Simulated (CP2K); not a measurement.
# C2H5AlClNO (SMILES [H]/N=C/C(Cl)[O][AlH2]): PM3

Aim: the energy change on altering one bond length of C2H5AlClNO at PM3, from 2 runs. 

The results are computed with CP2K 2026.2.

5 further runs of the same task are left out: 2 that didn't finish, 3 set aside as unsound or not needed.

## Step 1: The system as given

The species is C2H5AlClNO (11 atoms), meant as a singlet with charge 0. As SMILES, `[H]/N=C/C(Cl)[O][AlH2]`. The shape comes from a force field and isn't a relaxed structure. This is one conformer, not always the lowest.

Bond lengths: N1–C2 1.351 Å, C2–C3 1.527 Å, C3–Cl4 1.742 Å, C3–O5 1.433 Å, O5–Al6 1.884 Å, N1–H7 1.016 Å, C2–H8 1.076 Å, C3–H9 1.094 Å, Al6–H10 1.605 Å, Al6–H11 1.581 Å. Some angles: N1–C2–C3 121.2°, C2–C3–Cl4 107.5°, C2–C3–O5 109.2°, Cl4–C3–O5 106.3°, C3–O5–Al6 110.9°, N1–C2–H8 118.9°, C3–C2–H8 119.9°, C2–N1–H7 118.1°, C2–C3–H9 107.3°, Cl4–C3–H9 111.7°.

## Step 2: Energy and forces at PM3

The input, molecule.xyz:

```xyz
11

N      1.086400    -1.320400     1.364800
C     -0.043500    -0.623700     1.112600
C     -0.700700    -0.653100    -0.265400
Cl    -1.123700    -2.307300    -0.609400
O      0.261300    -0.268700    -1.255700
Al     0.358600     1.606800    -1.406400
H      1.498700    -1.244200     2.290700
H     -0.458600    -0.007100     1.891100
H     -1.584900    -0.010400    -0.218900
H      1.391500     2.417700    -0.483700
H     -0.619900     2.353400    -2.399100
```

The input, run.inp:

```
&GLOBAL
   PROJECT run
   RUN_TYPE ENERGY_FORCE
   PRINT_LEVEL MEDIUM
&END GLOBAL

&FORCE_EVAL
   METHOD QUICKSTEP
   &DFT
      CHARGE 0
      MULTIPLICITY 1
      &QS
         METHOD PM3
         EPS_DEFAULT 1.0E-10
         &SE
            &COULOMB
               CUTOFF [angstrom] 50
               RC_RANGE [angstrom] 0
            &END COULOMB
            &EXCHANGE
               CUTOFF [angstrom] 50
               RC_RANGE [angstrom] 0
            &END EXCHANGE
         &END SE
      &END QS
      &POISSON
         PERIODIC NONE
         POISSON_SOLVER ANALYTIC
      &END POISSON
      &SCF
         SCF_GUESS ATOMIC
         EPS_SCF 1.0E-06
         MAX_SCF 80
         &DIAGONALIZATION
            ALGORITHM STANDARD
         &END DIAGONALIZATION
         &MIXING
            METHOD DIRECT_P_MIXING
            ALPHA 0.4
         &END MIXING
      &END SCF
      &PRINT
         &MOMENTS
            PERIODIC F
            REFERENCE COM
            MAX_MOMENT 1
         &END MOMENTS
         &MO ON
            ENERGIES T
            OCCUPATION_NUMBERS T
            NDIGITS 6
            &EACH
               QS_SCF 0
            &END EACH
            ADD_LAST NUMERIC
         &END MO
         &HIRSHFELD OFF
         &END HIRSHFELD
      &END PRINT
   &END DFT
   &SUBSYS
      &CELL
         ABC [angstrom] 19.1 20.7 20.7
         PERIODIC NONE
      &END CELL
      &TOPOLOGY
         COORD_FILE_NAME molecule.xyz
         COORD_FILE_FORMAT XYZ
         &CENTER_COORDINATES
         &END CENTER_COORDINATES
      &END TOPOLOGY
   &END SUBSYS
   &PRINT
      &FORCES ON
      &END FORCES
   &END PRINT
&END FORCE_EVAL
```

Command:

```bash
$ OMP_NUM_THREADS=1 cp2k.psmp -i run.inp > run.out 2>&1
```

What it wrote:

```text
CP2K| version string:                                       CP2K version 2026.2
[...]
 GLOBAL| Method name                                                        CP2K
[...]
 GLOBAL| Run type                                                   ENERGY_FORCE
[...]
                             - Atoms:                                         11
[...]
                             - Spherical basis functions:                     29
[...]
 Number of electrons:                                                         34
[...]
     1 P_Mix/Diag. 0.40E+00    0.0     0.84722420       -34.5133051258 -3.45E+01
[...]
    19 DIIS/Diag.  0.16E-06    0.0     0.00000044       -41.6586014304 -7.63E-12
  *** SCF run converged in    19 steps ***
  Core-core repulsion energy [eV]:                           2628.26852617494887
  Core Hamiltonian energy [eV]:                             -1752.99566833285212
  Two-electron integral energy [eV]:                        -4017.72210458610880
  Electronic energy [eV]:                                   -3761.85672062590675
  Total energy [eV]:                                        -1133.58819445095742
  Atomic reference energy [eV]:                              1135.14689979879995
  Heat of formation [kcal/mol]:                                35.94460207763925
[...]
 SE_DIPOLE| Moment [Debye]          0.91947959      -3.46485820      -1.75573540
 SE_DIPOLE| Derivative [a.u.]       0.00000000       0.00000000       0.00000000
 ENERGY| Total FORCE_EVAL ( QS ) energy [hartree]            -41.658601430439276
 FORCES| Atomic forces [hartree/bohr]
 FORCES|   Atom     x               y               z               |f|
 FORCES|      1 -6.76193717E-02  4.20893062E-02 -4.35423861E-03   7.97674653E-02
 FORCES|      2  8.42160374E-02 -5.38140457E-02  1.38963484E-02   1.00902928E-01
 FORCES|      3  6.49301971E-02  2.90287433E-02 -1.14509227E-02   7.20397256E-02
 FORCES|      4 -8.83559373E-03 -1.74399936E-02 -5.06235522E-03   2.01952602E-02
 FORCES|      5 -2.72936470E-02  5.10328161E-02  1.75293282E-02   6.04695695E-02
 FORCES|      6 -1.10671895E-02 -5.77059698E-02  1.36211197E-02   6.03158066E-02
 FORCES|      7 -1.32430568E-02  9.78998356E-04 -1.99757432E-02   2.39868153E-02
 FORCES|      8 -1.03208881E-02  8.19454351E-03  7.99684298E-03   1.54149529E-02
 FORCES|      9 -8.22720313E-03  9.78933868E-03 -7.97381201E-03   1.50698275E-02
 FORCES|     10 -1.18333998E-02 -7.70786618E-03 -1.22899949E-02   1.87212319E-02
 FORCES|     11  9.29411523E-03 -4.44587091E-03  8.06342735E-03   1.30830121E-02
 FORCES| Sum    -6.38378239E-16 -8.04911693E-16 -7.59808882E-16
 FORCES| Total atomic force                                       1.27777899E-15
[...]
```

It took 0.42 s on 1 thread of Arm Neoverse N1, shared host; peak memory 0.14 GiB.

## Step 3: The distorted shape, same level

The input, molecule.xyz:

```xyz
11

N      1.673508    -1.768366     1.960428
C      0.543608    -1.071666     1.708228
C     -0.113592    -1.101066     0.330228
Cl    -0.536592    -2.755266    -0.013772
O      0.848408    -0.716666    -0.660072
Al     0.945708     1.158834    -0.810772
H      2.085808    -1.692166     2.886328
H      0.128508    -0.455066     2.486728
H     -0.997792    -0.458366     0.376728
H      1.978608     1.969734     0.111928
H     -0.619900     2.353400    -2.399100
```

The input, molecule.inp:

```
&GLOBAL
  PROJECT_NAME molecule
  RUN_TYPE ENERGY_FORCE
  PRINT_LEVEL MEDIUM
&END GLOBAL

&FORCE_EVAL
  METHOD QS
  &DFT
    &QS
      METHOD PM3
      EPS_DEFAULT 1.0E-10
      &SE
        &COULOMB
          CUTOFF [angstrom] 50
          RC_RANGE [angstrom] 0
        &END COULOMB
        &EXCHANGE
          CUTOFF [angstrom] 50
          RC_RANGE [angstrom] 0
        &END EXCHANGE
      &END SE
    &END QS
    &POISSON
      PERIODIC NONE
      POISSON_SOLVER ANALYTIC
    &END POISSON
    &SCF
      SCF_GUESS ATOMIC
      EPS_SCF 1.0E-06
      MAX_SCF 80
      &DIAGONALIZATION
        ALGORITHM STANDARD
      &END DIAGONALIZATION
      &MIXING
        METHOD DIRECT_P_MIXING
        ALPHA 0.4
      &END MIXING
    &END SCF
    &PRINT
      &MOMENTS
        PERIODIC F
        REFERENCE COM
        MAX_MOMENT 1
      &END MOMENTS
      &MO ON
        ENERGIES T
        OCCUPATION_NUMBERS T
        NDIGITS 6
        &EACH
          QS_SCF 0
        &END EACH
        ADD_LAST NUMERIC
      &END MO
      &HIRSHFELD OFF
      &END HIRSHFELD
    &END PRINT
  &END DFT
  &SUBSYS
    &CELL
      ABC 19.1 21.1 21.3
      PERIODIC NONE
    &END CELL
    &TOPOLOGY
      COORD_FILE_NAME molecule.xyz
      COORD_FILE_FORMAT XYZ
      &CENTER_COORDINATES
      &END CENTER_COORDINATES
    &END TOPOLOGY
  &END SUBSYS
  &PRINT
    &FORCES ON
    &END FORCES
  &END PRINT
&END FORCE_EVAL
```

Command:

```bash
$ OMP_NUM_THREADS=1 cp2k.psmp -i molecule.inp -o molecule.out
```

What it wrote:

```text
CP2K| version string:                                       CP2K version 2026.2
[...]
 GLOBAL| Method name                                                        CP2K
[...]
 GLOBAL| Run type                                                   ENERGY_FORCE
[...]
                             - Atoms:                                         11
[...]
                             - Spherical basis functions:                     29
[...]
 Number of electrons:                                                         34
[...]
     1 P_Mix/Diag. 0.40E+00    0.0     0.84715122       -34.5476972383 -3.45E+01
[...]
    26 DIIS/Diag.  0.14E-06    0.0     0.00000074       -41.5681571818 -7.39E-13
  *** SCF run converged in    26 steps ***
  Core-core repulsion energy [eV]:                           2607.16759391795949
  Core Hamiltonian energy [eV]:                             -1751.31832812513653
  Two-electron integral energy [eV]:                        -3973.95269415427765
  Electronic energy [eV]:                                   -3738.29467520227490
  Total energy [eV]:                                        -1131.12708128431564
  Atomic reference energy [eV]:                              1135.14689979879995
  Heat of formation [kcal/mol]:                                92.69922447335969
[...]
 SE_DIPOLE| Moment [Debye]          0.80048080      -3.07530448      -1.94139835
 SE_DIPOLE| Derivative [a.u.]       0.00000000       0.00000000       0.00000000
 ENERGY| Total FORCE_EVAL ( QS ) energy [hartree]            -41.568157181825370
 FORCES| Atomic forces [hartree/bohr]
 FORCES|   Atom     x               y               z               |f|
 FORCES|      1 -6.77098520E-02  4.21793930E-02 -4.37609439E-03   7.98928999E-02
 FORCES|      2  8.44169121E-02 -5.36073926E-02  1.37094327E-02   1.00935208E-01
 FORCES|      3  6.36106357E-02  2.81391937E-02 -1.08250416E-02   7.03939538E-02
 FORCES|      4 -8.80132498E-03 -1.72574893E-02 -4.98888677E-03   2.00043308E-02
 FORCES|      5 -2.84505728E-02  5.77449548E-02  1.44506876E-02   6.59752777E-02
 FORCES|      6 -3.19364577E-02 -4.42598663E-02 -8.30383514E-03   5.52071262E-02
 FORCES|      7 -1.32177133E-02  9.16146304E-04 -2.00301425E-02   2.40157006E-02
 FORCES|      8 -1.03921755E-02  8.17443784E-03  7.99598604E-03   1.54516840E-02
 FORCES|      9 -8.19992256E-03  9.73232753E-03 -7.93416813E-03   1.49969315E-02
 FORCES|     10 -1.40218334E-02 -6.08830359E-03 -1.44952347E-02   2.10663495E-02
 FORCES|     11  3.47023043E-02 -2.56734013E-02  3.47972968E-02   5.54456971E-02
 FORCES| Sum    -2.77555756E-17 -9.71445147E-17 -4.16333634E-17
 FORCES| Total atomic force                                       1.09273810E-16
[...]
```

Run time: 0.44 s. Hardware: 1 thread of Arm Neoverse N1, shared host; peak memory 0.14 GiB.

## Step 4: Results

Level: PM3.

| quantity | value |
| --- | --- |
| first shape: total energy | -41.65860 Eh |
| first shape: dipole moment | 3.99 D |
| first shape: HOMO energy | -9.82 eV |
| first shape: heat of formation at this unrelaxed shape | 35.9 kcal/mol |
| first shape: largest force on an atom | 5.189 eV/Å |
| distorted shape: total energy | -41.56816 Eh |
| distorted shape: dipole moment | 3.72 D |
| distorted shape: HOMO energy | -9.26 eV |
| distorted shape: heat of formation at this unrelaxed shape | 92.7 kcal/mol |
| distorted shape: largest force on an atom | 5.190 eV/Å |
| energy change with the Al6–H11 bond stretched from 1.581 to 2.530 Å | 2.461 eV |

With the Al6–H11 bond stretched from 1.581 to 2.530 Å the energy rises by 2.46 eV (237 kJ/mol). The first shape isn't relaxed at this level, so the change isn't measured from a minimum. The largest force (first shape) is 5.19 eV/Å: the shape isn't a stationary point for this species at this level.
